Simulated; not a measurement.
# GaAg2: a trial structure relaxed, part 3 of 4

Aim: relax GaAg2 from this start, CaCl2 type (Pnnm, No. 58), and see where it ends.

DFT PBE, scalar-relativistic, plane waves, PAW. Earlier steps stand in the parts before.

### Step 4. Relaxing cell and atoms

File input.yaml:

```yaml
crystal:
  lattice:
    - [-2.1215219699, 2.2402224264, 3.1352728051]
    - [2.1215219699, -2.2402224264, 3.1352728051]
    - [2.1215219699, 2.2402224264, -3.1352728051]
  atoms:
    - { symbol: Ga, position: [0.0, 0.0, 0.0] }
    - { symbol: Ag, position: [0.7414619744, 0.2414619744, 0.5] }
    - { symbol: Ag, position: [0.2585380256, 0.7585380256, 0.5] }
basis:
  ecutwfc: 420
kpoints:
  mp_grid: { grid: [16, 16, 16] }
hamiltonian:
  xc: pbe
scf:
  occupations: { method: gaussian, width: 0.1 }
output:
  forces: true
  stress: true
  eigenvalues: true
relax:
  adjacent_minimum: "off"
  f_tol: 0.01
  max_steps: 80
  cell: { stress_tol: 0.05 }
```

Run with:

```sh
$ dft run input.yaml --threads 1 --pin off --max-ram 2560MiB --backend cpu --events-out ev --progress --plain --runs-dir out
```

The log of the run:

```text
Warning: RAYON_NUM_THREADS=1 ignored (pool sized by the plan → 1); use --threads N
Engine: dft, aarch64-unknown-linux-gnu
Pseudopotentials: kind: paw
Pseudopotential: Ga, paw, valence charge 13, recommended cutoff 420 eV (normal), Ga.paw
Pseudopotential: Ag, paw, valence charge 19, recommended cutoff 420 eV (normal), Ag.paw
Functional definition: PBE
  parameter kappa = 0.804
  parameter beta = 0.06672455060314922
  exchange = pbe_x(kappa = kappa, mu = beta*pi^2/3)
  correlation = pbe_c(beta = beta)
Crystal: 3 atoms, lattice volume = 59.604 Å³
Basis set: ecut = 420 eV, 1191 PW (Γ), exchange–correlation on 60×60×60 points (8 copies of the dense FFT grid, shifted against one another)
Bands: 31, of which v1, the nominal top of the filled ones, is band 26 counted from 1 (25 counted from 0)
Symmetry: 8 space group operations
Space group: Immm (ITA 71), of the structure as read, at distance tolerance 3.9e-5 Å
k-points: 621 of 4096
Non-local potential: Ga, projectors of the file, l = 0: 2, l = 1: 2, l = 2: 3, l = 3: 1
Non-local potential: Ag, projectors of the file, l = 0: 3, l = 1: 2, l = 2: 2, l = 3: 1
PAW form: soft (Blöchl's): semilocal exchange-correlation on the pseudo side does not see the compensation charge
PAW one-centre angular grid: Ga, 590 points (default); XC on 64 Gauss nodes
PAW one-centre angular grid: Ag, 590 points (default); XC on 64 Gauss nodes
Initial density: superposition of atomic densities (neutral atoms: chi_scale 0, normalization atom), corrected by the library's trained network
Initial wavefunctions: pseudopotential atomic-orbital guess
Functional: x = pbe(κ = 0.804, μ = 0.2195149727645171), c = pbe(β = 0.06672455060314922)
SCF iter   1: F=—  HF=-18963.811177 eV  |F-HF|=—  |Δ(HF+E_count)|=         —  Δρ=1.22e-3  dr2=9.82e-4  ethr=1.77e-3  ⟨swp⟩=5.4  Hψ=66826  notcnv=0
preconditioner: auto → LDOS  [metal: Δε(μ)=0.004 eV  Ē_g=12.571 eV  σ=0.100 eV  W_gap=0.02  n_scr=14 (ndim 8)  ℏωp=28.5 eV  f_vac=0.053  D(μ)=1.31/eV (n_scr^D=8)  β→1.0]
SCF iter   2: F=—  HF=-18963.812028 eV  |F-HF|=—  |Δ(HF+E_count)|=   8.51e-4  Δρ=1.17e-3  dr2=5.15e-4  ethr=1.92e-6  ⟨swp⟩=2.7  Hψ=45304  notcnv=0
SCF iter   3: F=—  HF=-18963.811746 eV  |F-HF|=—  |Δ(HF+E_count)|=   2.82e-4  Δρ=2.95e-4  dr2=5.21e-5  ethr=1.01e-6  ⟨swp⟩=2.0  Hψ=29513  notcnv=0
SCF iter   4: F=—  HF=-18963.811723 eV  |F-HF|=—  |Δ(HF+E_count)|=   2.32e-5  Δρ=9.92e-5  dr2=5.19e-6  ethr=1.02e-7  ⟨swp⟩=2.0  Hψ=28710  notcnv=0
SCF iter   5: F=—  HF=-18963.811722 eV  |F-HF|=—  |Δ(HF+E_count)|=   7.98e-7  Δρ=2.47e-5  dr2=3.66e-7  ethr=1.02e-8  ⟨swp⟩=3.0  Hψ=34633  notcnv=0
SCF iter   6: F=-18963.811722 eV  HF=-18963.811722 eV  |F-HF|=4.18e-9  |Δ(HF+E_count)|=   2.94e-8  Δρ=6.26e-6  dr2=1.78e-8  ethr=1.96e-10  ⟨swp⟩=6.6  Hψ=78677  notcnv=0
SCF 1 converged in 6 iterations: F = -18963.811722 eV  dr2 = 1.78e-8
relax step   1: F+E_penalty+E_count = -18963.81172202 eV  Δ(F+E_penalty+E_count) = +0.000e0 eV  max|allowed force component| = 2.072e-2 eV/Å  Δτ_max = 0.0000 Å  P = -0.056 GPa  Ω = 59.604 Å³  (6 SCF iters, dr2 threshold 1.00e-7 eV, accepted)
Crystal: 3 atoms, lattice volume = 59.538 Å³
Basis set: ecut = 420 eV, 1183 PW (Γ), exchange–correlation on 60×60×60 points (8 copies of the dense FFT grid, shifted against one another)
Initial density: handed on by an earlier stage of this run
Initial wavefunctions: those handed on with the density
iter 1 solved again at ethr=3.57e-7 eV; its pass at ethr=3.10e-3 eV (dr2=1.82e-4 eV) is discarded
SCF iter   1: F=—  HF=-18963.813024 eV  |F-HF|=—  |Δ(HF+E_count)|=         —  Δρ=4.53e-4  dr2=1.75e-4  ethr=3.57e-7  ⟨swp⟩=2.1  Hψ=100707  notcnv=0
preconditioner: auto → LDOS  [metal: Δε(μ)=0.006 eV  Ē_g=12.599 eV  σ=0.100 eV  W_gap=0.03  n_scr=14 (ndim 8)  ℏωp=28.5 eV  f_vac=0.053  D(μ)=1.34/eV (n_scr^D=10)  β→1.0]
SCF iter   2: F=—  HF=-18963.813017 eV  |F-HF|=—  |Δ(HF+E_count)|=   7.25e-6  Δρ=4.40e-4  dr2=1.42e-4  ethr=3.44e-7  ⟨swp⟩=2.0  Hψ=33319  notcnv=0
SCF iter   3: F=—  HF=-18963.812972 eV  |F-HF|=—  |Δ(HF+E_count)|=   4.44e-5  Δρ=5.55e-5  dr2=1.72e-6  ethr=2.79e-7  ⟨swp⟩=2.0  Hψ=26944  notcnv=0
SCF iter   4: F=—  HF=-18963.812972 eV  |F-HF|=—  |Δ(HF+E_count)|=   9.50e-8  Δρ=2.76e-5  dr2=3.45e-7  ethr=5.88e-10  ⟨swp⟩=5.0  Hψ=82307  notcnv=0
SCF iter   5: F=-18963.812972 eV  HF=-18963.812972 eV  |F-HF|=1.09e-8  |Δ(HF+E_count)|=   8.95e-8  Δρ=5.78e-6  dr2=1.18e-8  ethr=5.88e-10  ⟨swp⟩=4.0  Hψ=68110  notcnv=0
SCF 2 converged in 5 iterations: F = -18963.812972 eV  dr2 = 1.18e-8
relax step   2: F+E_penalty+E_count = -18963.81297220 eV  Δ(F+E_penalty+E_count) = -1.250e-3 eV  max|allowed force component| = 3.679e-3 eV/Å  Δτ_max = 0.0029 Å  P = +0.002 GPa  Ω = 59.538 Å³  energy of the carried Pulay correction = +2.355e-5 eV  (5 SCF iters, dr2 threshold 3.00e-7 eV, accepted)
Crystal: 3 atoms, lattice volume = 59.563 Å³
Basis set: ecut = 420 eV, 1187 PW (Γ), exchange–correlation on 60×60×60 points (8 copies of the dense FFT grid, shifted against one another)
iter 1 solved again at ethr=3.14e-6 eV; its pass at ethr=3.10e-3 eV (dr2=1.60e-3 eV) is discarded
SCF iter   1: F=—  HF=-18963.814726 eV  |F-HF|=—  |Δ(HF+E_count)|=         —  Δρ=1.49e-3  dr2=1.61e-3  ethr=3.14e-6  ⟨swp⟩=2.1  Hψ=104982  notcnv=0
preconditioner: auto → LDOS  [metal: Δε(μ)=0.004 eV  Ē_g=12.592 eV  σ=0.100 eV  W_gap=0.02  n_scr=14 (ndim 8)  ℏωp=28.5 eV  f_vac=0.052  D(μ)=1.37/eV (n_scr^D=10)  β→1.0]
SCF iter   2: F=—  HF=-18963.814729 eV  |F-HF|=—  |Δ(HF+E_count)|=   3.23e-6  Δρ=1.35e-3  dr2=1.46e-3  ethr=3.14e-6  ⟨swp⟩=2.0  Hψ=33102  notcnv=0
SCF iter   3: F=—  HF=-18963.814235 eV  |F-HF|=—  |Δ(HF+E_count)|=   4.94e-4  Δρ=1.18e-4  dr2=5.23e-6  ethr=2.86e-6  ⟨swp⟩=2.0  Hψ=26948  notcnv=0
SCF iter   4: F=—  HF=-18963.814234 eV  |F-HF|=—  |Δ(HF+E_count)|=   7.48e-7  Δρ=3.62e-5  dr2=4.79e-7  ethr=1.03e-8  ⟨swp⟩=2.0  Hψ=33861  notcnv=0
SCF iter   5: F=-18963.814234 eV  HF=-18963.814234 eV  |F-HF|=5.16e-8  |Δ(HF+E_count)|=   4.28e-8  Δρ=1.45e-5  dr2=7.79e-8  ethr=4.72e-10  ⟨swp⟩=5.8  Hψ=84935  notcnv=0
SCF 3 converged in 5 iterations: F = -18963.814234 eV  dr2 = 7.79e-8
relax step   3: F+E_penalty+E_count = -18963.81423432 eV  Δ(F+E_penalty+E_count) = -1.262e-3 eV  max|allowed force component| = 4.170e-4 eV/Å  Δτ_max = 0.0198 Å  P = -0.057 GPa  Ω = 59.563 Å³  energy of the carried Pulay correction = +1.443e-5 eV  (5 SCF iters, dr2 threshold 2.41e-7 eV, accepted)
Crystal: 3 atoms, lattice volume = 59.380 Å³
Basis set: ecut = 420 eV, 1179 PW (Γ), exchange–correlation on 60×60×60 points (8 copies of the dense FFT grid, shifted against one another)
iter 1 solved again at ethr=3.04e-6 eV; its pass at ethr=3.10e-3 eV (dr2=1.55e-3 eV) is discarded
SCF iter   1: F=—  HF=-18963.815289 eV  |F-HF|=—  |Δ(HF+E_count)|=         —  Δρ=1.40e-3  dr2=1.48e-3  ethr=3.04e-6  ⟨swp⟩=2.0  Hψ=106952  notcnv=0
preconditioner: auto → LDOS  [metal: Δε(μ)=0.003 eV  Ē_g=12.613 eV  σ=0.100 eV  W_gap=0.02  n_scr=14 (ndim 8)  ℏωp=28.5 eV  f_vac=0.052  D(μ)=1.28/eV (n_scr^D=8)  β→1.0]
SCF iter   2: F=—  HF=-18963.815307 eV  |F-HF|=—  |Δ(HF+E_count)|=   1.78e-5  Δρ=1.36e-3  dr2=1.41e-3  ethr=2.90e-6  ⟨swp⟩=2.1  Hψ=33097  notcnv=0
SCF iter   3: F=—  HF=-18963.814836 eV  |F-HF|=—  |Δ(HF+E_count)|=   4.71e-4  Δρ=1.28e-4  dr2=7.82e-6  ethr=2.77e-6  ⟨swp⟩=2.0  Hψ=26918  notcnv=0
SCF iter   4: F=—  HF=-18963.814837 eV  |F-HF|=—  |Δ(HF+E_count)|=   1.21e-6  Δρ=8.41e-5  dr2=3.02e-6  ethr=1.53e-8  ⟨swp⟩=2.0  Hψ=34791  notcnv=0
SCF iter   5: F=—  HF=-18963.814836 eV  |F-HF|=—  |Δ(HF+E_count)|=   1.14e-6  Δρ=1.29e-5  dr2=5.15e-8  ethr=5.93e-9  ⟨swp⟩=2.0  Hψ=30589  notcnv=0
SCF iter   6: F=-18963.814836 eV  HF=-18963.814836 eV  |F-HF|=8.85e-9  |Δ(HF+E_count)|=   7.52e-8  Δρ=4.91e-6  dr2=1.17e-8  ethr=9.88e-11  ⟨swp⟩=5.1  Hψ=81050  notcnv=0
SCF 4 converged in 6 iterations: F = -18963.814836 eV  dr2 = 1.17e-8
relax step   4: F+E_penalty+E_count = -18963.81483587 eV  Δ(F+E_penalty+E_count) = -6.016e-4 eV  max|allowed force component| = 8.538e-3 eV/Å  Δτ_max = 0.0179 Å  P = +0.142 GPa  Ω = 59.380 Å³  energy of the carried Pulay correction = +7.966e-5 eV  (6 SCF iters, dr2 threshold 5.04e-8 eV, accepted)
Crystal: 3 atoms, lattice volume = 59.510 Å³
iter 1 solved again at ethr=1.01e-6 eV; its pass at ethr=3.10e-3 eV (dr2=5.17e-4 eV) is discarded
SCF iter   1: F=—  HF=-18963.815504 eV  |F-HF|=—  |Δ(HF+E_count)|=         —  Δρ=9.38e-4  dr2=5.26e-4  ethr=1.01e-6  ⟨swp⟩=2.9  Hψ=111042  notcnv=0
preconditioner: auto → LDOS  [metal: Δε(μ)=0.006 eV  Ē_g=12.602 eV  σ=0.100 eV  W_gap=0.03  n_scr=14 (ndim 8)  ℏωp=28.5 eV  f_vac=0.053  D(μ)=1.33/eV (n_scr^D=10)  β→1.0]
SCF iter   2: F=—  HF=-18963.815507 eV  |F-HF|=—  |Δ(HF+E_count)|=   3.15e-6  Δρ=7.54e-4  dr2=4.32e-4  ethr=1.01e-6  ⟨swp⟩=2.0  Hψ=33152  notcnv=0
SCF iter   3: F=—  HF=-18963.815367 eV  |F-HF|=—  |Δ(HF+E_count)|=   1.40e-4  Δρ=1.03e-4  dr2=5.32e-6  ethr=8.48e-7  ⟨swp⟩=2.0  Hψ=26950  notcnv=0
SCF iter   4: F=—  HF=-18963.815361 eV  |F-HF|=—  |Δ(HF+E_count)|=   6.37e-6  Δρ=4.08e-5  dr2=7.24e-7  ethr=1.04e-8  ⟨swp⟩=2.1  Hψ=33889  notcnv=0
SCF iter   5: F=-18963.815361 eV  HF=-18963.815361 eV  |F-HF|=3.72e-8  |Δ(HF+E_count)|=   1.34e-7  Δρ=1.07e-5  dr2=3.98e-8  ethr=2.07e-10  ⟨swp⟩=6.0  Hψ=97804  notcnv=0
SCF 5 converged in 5 iterations: F = -18963.815361 eV  dr2 = 3.98e-8
relax step   5: F+E_penalty+E_count = -18963.81536093 eV  Δ(F+E_penalty+E_count) = -5.251e-4 eV  max|allowed force component| = 1.089e-3 eV/Å  Δτ_max = 0.0116 Å  P = -0.028 GPa  Ω = 59.510 Å³  energy of the carried Pulay correction = +3.337e-5 eV  (5 SCF iters, dr2 threshold 1.06e-7 eV, accepted)
Crystal: 3 atoms, lattice volume = 59.470 Å³
Basis set: ecut = 420 eV, 1199 PW (Γ), exchange–correlation on 60×60×60 points (8 copies of the dense FFT grid, shifted against one another)
iter 1 solved again at ethr=8.94e-7 eV; its pass at ethr=3.10e-3 eV (dr2=4.56e-4 eV) is discarded
SCF iter   1: F=—  HF=-18963.815686 eV  |F-HF|=—  |Δ(HF+E_count)|=         —  Δρ=9.20e-4  dr2=3.99e-4  ethr=8.94e-7  ⟨swp⟩=2.9  Hψ=108827  notcnv=0
preconditioner: auto → LDOS  [metal: Δε(μ)=0.003 eV  Ē_g=12.603 eV  σ=0.100 eV  W_gap=0.02  n_scr=14 (ndim 8)  ℏωp=28.5 eV  f_vac=0.052  D(μ)=1.35/eV (n_scr^D=8)  β→1.0]
SCF iter   2: F=—  HF=-18963.815664 eV  |F-HF|=—  |Δ(HF+E_count)|=   2.26e-5  Δρ=4.87e-4  dr2=1.79e-4  ethr=7.82e-7  ⟨swp⟩=2.1  Hψ=30325  notcnv=0
SCF iter   3: F=—  HF=-18963.815610 eV  |F-HF|=—  |Δ(HF+E_count)|=   5.34e-5  Δρ=1.45e-4  dr2=1.33e-5  ethr=3.51e-7  ⟨swp⟩=2.0  Hψ=28757  notcnv=0
SCF iter   4: F=—  HF=-18963.815606 eV  |F-HF|=—  |Δ(HF+E_count)|=   4.17e-6  Δρ=3.15e-5  dr2=5.36e-7  ethr=2.61e-8  ⟨swp⟩=2.0  Hψ=27074  notcnv=0
SCF iter   5: F=—  HF=-18963.815606 eV  |F-HF|=—  |Δ(HF+E_count)|=   1.40e-7  Δρ=1.85e-5  dr2=1.52e-7  ethr=1.05e-9  ⟨swp⟩=2.0  Hψ=32003  notcnv=0
SCF iter   6: F=-18963.815606 eV  HF=-18963.815606 eV  |F-HF|=5.97e-10  |Δ(HF+E_count)|=   4.14e-8  Δρ=2.70e-6  dr2=3.01e-9  ethr=5.57e-11  ⟨swp⟩=3.9  Hψ=85398  notcnv=0
SCF 6 converged in 6 iterations: F = -18963.815606 eV  dr2 = 3.01e-9
relax step   6: F+E_penalty+E_count = -18963.81560621 eV  Δ(F+E_penalty+E_count) = -2.453e-4 eV  max|allowed force component| = 1.249e-2 eV/Å  Δτ_max = 0.0085 Å  P = +0.003 GPa  Ω = 59.470 Å³  energy of the carried Pulay correction = +4.753e-5 eV  (6 SCF iters, dr2 threshold 2.84e-8 eV, accepted)
Crystal: 3 atoms, lattice volume = 59.471 Å³
Basis set: ecut = 420 eV, 1211 PW (Γ), exchange–correlation on 60×60×60 points (8 copies of the dense FFT grid, shifted against one another)
iter 1 solved again at ethr=1.15e-7 eV; its pass at ethr=3.10e-3 eV (dr2=5.84e-5 eV) is discarded
SCF iter   1: F=—  HF=-18963.815680 eV  |F-HF|=—  |Δ(HF+E_count)|=         —  Δρ=3.19e-4  dr2=5.61e-5  ethr=1.15e-7  ⟨swp⟩=3.0  Hψ=93251  notcnv=0
preconditioner: auto → LDOS  [metal: Δε(μ)=0.002 eV  Ē_g=12.602 eV  σ=0.100 eV  W_gap=0.01  n_scr=14 (ndim 8)  ℏωp=28.5 eV  f_vac=0.053  D(μ)=1.35/eV (n_scr^D=12)  β→1.0]
SCF iter   2: F=—  HF=-18963.815684 eV  |F-HF|=—  |Δ(HF+E_count)|=   4.61e-6  Δρ=2.57e-4  dr2=5.15e-5  ethr=1.10e-7  ⟨swp⟩=2.1  Hψ=33801  notcnv=0
SCF iter   3: F=—  HF=-18963.815673 eV  |F-HF|=—  |Δ(HF+E_count)|=   1.09e-5  Δρ=2.84e-5  dr2=3.01e-7  ethr=1.01e-7  ⟨swp⟩=2.0  Hψ=26943  notcnv=0
SCF iter   4: F=—  HF=-18963.815660 eV  |F-HF|=—  |Δ(HF+E_count)|=   1.33e-5  Δρ=4.93e-6  dr2=6.84e-9  ethr=1.91e-11  ⟨swp⟩=4.4  Hψ=97407  notcnv=0
SCF iter   5: F=-18963.815660 eV  HF=-18963.815660 eV  |F-HF|=1.01e-8  |Δ(HF+E_count)|=   9.13e-9  Δρ=3.31e-6  dr2=3.81e-9  ethr=1.34e-11  ⟨swp⟩=3.0  Hψ=82490  notcnv=0
SCF 7 converged in 5 iterations: F = -18963.815660 eV  dr2 = 3.81e-9
relax step   7: F+E_penalty+E_count = -18963.81565994 eV  Δ(F+E_penalty+E_count) = -5.373e-5 eV  max|allowed force component| = 7.422e-4 eV/Å  Δτ_max = 0.0052 Å  P = -0.000 GPa  Ω = 59.471 Å³  energy of the carried Pulay correction = +4.728e-5 eV  (5 SCF iters, dr2 threshold 9.74e-9 eV, accepted)
Initial wavefunctions: pseudopotential atomic-orbital guess (no wavefunctions were taken with the density)
iter 1 solved again at ethr=1.49e-8 eV; its pass at ethr=3.10e-3 eV (dr2=7.62e-6 eV) is discarded
SCF iter   1: F=—  HF=-18963.815034 eV  |F-HF|=—  |Δ(HF+E_count)|=         —  Δρ=3.28e-4  dr2=1.87e-6  ethr=1.49e-8  ⟨swp⟩=3.4  Hψ=123060  notcnv=0
preconditioner: auto → LDOS  [metal: Δε(μ)=0.002 eV  Ē_g=12.601 eV  σ=0.100 eV  W_gap=0.01  n_scr=14 (ndim 8)  ℏωp=28.5 eV  f_vac=0.053  D(μ)=1.35/eV (n_scr^D=12)  β→1.0]
SCF iter   2: F=—  HF=-18963.815542 eV  |F-HF|=—  |Δ(HF+E_count)|=   5.08e-4  Δρ=1.47e-5  dr2=8.66e-8  ethr=3.67e-9  ⟨swp⟩=2.0  Hψ=26616  notcnv=0
SCF iter   3: F=—  HF=-18963.815542 eV  |F-HF|=—  |Δ(HF+E_count)|=   8.37e-9  Δρ=1.09e-5  dr2=5.43e-8  ethr=1.70e-10  ⟨swp⟩=2.0  Hψ=35104  notcnv=0
SCF iter   4: F=—  HF=-18963.815542 eV  |F-HF|=—  |Δ(HF+E_count)|=   1.26e-8  Δρ=1.41e-6  dr2=9.68e-10  ethr=1.07e-10  ⟨swp⟩=2.4  Hψ=31460  notcnv=0
SCF iter   5: F=—  HF=-18963.815542 eV  |F-HF|=—  |Δ(HF+E_count)|=  3.64e-11  Δρ=5.50e-7  dr2=1.48e-10  ethr=1.90e-12  ⟨swp⟩=2.0  Hψ=30264  notcnv=0
SCF iter   6: F=—  HF=-18963.815542 eV  |F-HF|=—  |Δ(HF+E_count)|=  3.64e-11  Δρ=2.59e-7  dr2=3.87e-11  ethr=1.00e-12  ⟨swp⟩=5.8  Hψ=83783  notcnv=0
SCF iter   7: F=-18963.815542 eV  HF=-18963.815542 eV  |F-HF|=0.00e0  |Δ(HF+E_count)|=    0.00e0  Δρ=8.61e-8  dr2=5.66e-12  ethr=1.00e-12  ⟨swp⟩=5.0  Hψ=80112  notcnv=0
SCF 8 converged in 7 iterations: F = -18963.815542 eV  dr2 = 5.66e-12
relax step   8: F+E_penalty+E_count = -18963.81554213 eV  Δ(F+E_penalty+E_count) = +1.178e-4 eV  max|allowed force component| = 5.303e-4 eV/Å  Δτ_max = 0.0000 Å  P = -0.002 GPa  Ω = 59.471 Å³  stress off target by 1.48e-2 GPa  SCF on the basis re-selected at this cell (its energy is not comparable with the rows above)  (7 SCF iters)
basis re-selected at this cell: Δ(F+E_penalty+E_count) = +1.178e-4 eV, ΔP = -0.002 GPa vs the last step (what re-selecting the basis moved, of the pressure what is left beyond the Pulay correction that the steps carried, after the strain that the cell walked since its last selection, with what the two solves' SCF thresholds leave and, on support functions, any second-order correction that the steps lacked; it is no measure of the basis error at this ecutwfc). This SCF's stress stands 1.48e-2 GPa from its target on what of the cell is left free (relax.cell.stress_tol is 5.00e-2 GPa) and its largest allowed force component is 5.30e-4 eV/Å (relax.f_tol is 1.00e-2 eV/Å): within both
SCF converged after 7 iterations
Free energy (F): -18963.815542 eV
Harris-Foulkes:  -18963.815542 eV  (|F-HF|=0.00e0)
Internal energy: -18963.808781 eV  (E = F + TS)
E sigma→0 (E₀):  -18963.812162 eV
Entropy (-TS):   -0.006761 eV (-2.254 meV/atom)
Fermi energy:    12.552893 eV
--- Per-component energies (eV) ---
  E_band       = -659.372581
  E_kinetic    = 1168.470772
  E_local      = -7155.436404  (includes V_loc(G=0)·N_el)
  E_nonlocal   = 582.385372
  E_hartree    = 3251.514656
  E_xc         = -438.391939
  E_vxc        = -527.113000  (∫ρ·V_xc dr)
  E_paw        = -9790.627553  (= ΣΔE_a)
  E_vpaw       = -1230.709117  (= ΣTr[D̂ρ^β])
  E_aug_tail   = 0.000437  (compensation charges beyond the density's cutoff)
  E_ewald      = -6581.724121
  E_smearing   = -0.006761  (= −TS)
  E_closure    = -0.000000  (closes the sum)
  Σ components = -18963.815542   (vs F -18963.815542, Δ=0.00e0)
--- Forces (eV/Å), atoms counted from 1 ---
  atom   1  Ga     0.00000000     0.00000000    -0.00000000
  atom   2  Ag     0.00000000     0.00000000    -0.00053034
  atom   3  Ag     0.00000000     0.00000000     0.00053034
  max |Σ_I F_I| component: 1.08e-19 eV/Å
--- Stress (GPa, compression-positive) ---
       -0.014785       0.000000       0.000000
        0.000000       0.005908       0.000000
        0.000000       0.000000       0.002812
  P = ⅓ Tr σ = -0.0020 GPa (-0.020 kbar)
--- Band table (eV; the first three rows and the last of 621) ---
  k-point 0: bands = ["-79.7131", "-79.7072", "-43.1973", "-43.1972", "-43.1971", "-43.1666", "-43.1665", "-43.1664", "-2.3208", "-2.3205", "-2.3202", "-2.2823", "-2.2822", "3.6655", "6.8267", "6.8301", "6.8302", "7.0114", "7.0128", "8.5546", "8.5551", "8.5567", "9.0863", "9.0883", "16.1057", "17.0088", "17.0168", "17.0173", "17.1721", "17.1835", "17.1984"]
  k-point 1: bands = ["-79.7130", "-79.7073", "-43.1974", "-43.1972", "-43.1957", "-43.1680", "-43.1664", "-43.1663", "-2.3211", "-2.3203", "-2.3202", "-2.2823", "-2.2817", "3.7186", "6.8057", "6.8625", "6.8641", "7.0172", "7.0523", "8.5285", "8.5299", "8.5568", "9.0144", "9.0866", "15.7494", "16.2268", "16.2284", "16.9696", "17.3230", "17.9759", "17.9807"]
  k-point 2: bands = ["-79.7128", "-79.7075", "-43.1977", "-43.1975", "-43.1918", "-43.1720", "-43.1661", "-43.1660", "-2.3225", "-2.3198", "-2.3198", "-2.2823", "-2.2800", "3.8733", "6.7540", "6.9621", "6.9637", "7.0327", "7.1585", "8.4557", "8.4572", "8.5590", "8.8132", "9.0831", "15.1094", "15.3824", "15.3832", "16.5446", "17.7113", "18.8493", "18.8565"]
  k-point 620: bands = ["-79.7111", "-79.7092", "-43.2038", "-43.2003", "-43.2002", "-43.1637", "-43.1637", "-43.1608", "-2.3352", "-2.3159", "-2.3153", "-2.2840", "-2.2667", "5.2140", "6.7079", "7.1603", "7.4217", "7.8368", "7.8384", "8.1323", "8.1329", "8.5815", "8.6299", "9.0539", "10.7233", "12.1441", "12.1659", "15.3301", "16.4654", "24.3375", "24.4115"]
--- Relaxed structure (7 steps of the walk, 7 accepted, 1 SCFs on fresh bases) ---
  F+E_penalty+E_count = -18963.81554213 eV   max|allowed force component| = 5.303e-4 eV/Å   (the final SCF, on the basis selected at the relaxed cell)
  cell:  # Å, volume = 59.4710 Å³
    - [-2.193003760975558, 2.189219942276555, 3.096822716113189]
    - [2.193003760975558, -2.189219942276555, 3.096822716113189]
    - [2.193003760975558, 2.189219942276555, -3.096822716113189]
  atoms:
    - { symbol: Ga, position: [0.0, 0.0, 0.0] }
    - { symbol: Ag, position: [0.7502975373341874, 0.2502975373341874, 0.5] }
    - { symbol: Ag, position: [0.24970246266581267, 0.7497024626658126, 0.5] }
```

It took 8 min on 1 thread of Arm Neoverse V2, shared host; peak memory 1 GiB.

Step by step:

```csv
step,E - E(step 1) (eV/cell),largest force component (eV/Å),pressure (GPa),volume (Å³)
1,0.0000,0.0207,-0.06,59.60
2,-0.0013,0.0037,0.00,59.54
3,-0.0025,0.0004,-0.06,59.56
4,-0.0031,0.0085,0.14,59.38
5,-0.0036,0.0011,-0.03,59.51
6,-0.0039,0.0125,0.00,59.47
7,-0.0039,0.0007,0.00,59.47
8,-0.0038,0.0005,0.00,59.47
```

Step 1 is the start. Step 8 repeats the geometry before it on a plane-wave basis chosen anew for that cell, so its energy need not be comparable with the rows above.

Lengths and angles in the start's conventional setting:

|  | before | after | change |
| --- | --- | --- | --- |
| a (Å) | 4.243 | 4.386 | +3.4 % |
| b (Å) | 4.480 | 4.378 | -2.3 % |
| c (Å) | 6.271 | 6.194 | -1.2 % |
| volume (Å³/atom) | 19.87 | 19.82 | -0.2 % |
| shortest distance (Å) | 2.670 | 2.683 | +0.5 % |
| space group (0.01 Å) | Immm | Fm-3m | changed |

The run keeps the 8 symmetry operations of the start, so it could not have lowered the symmetry.

(Part 3 of 4 ends here.)
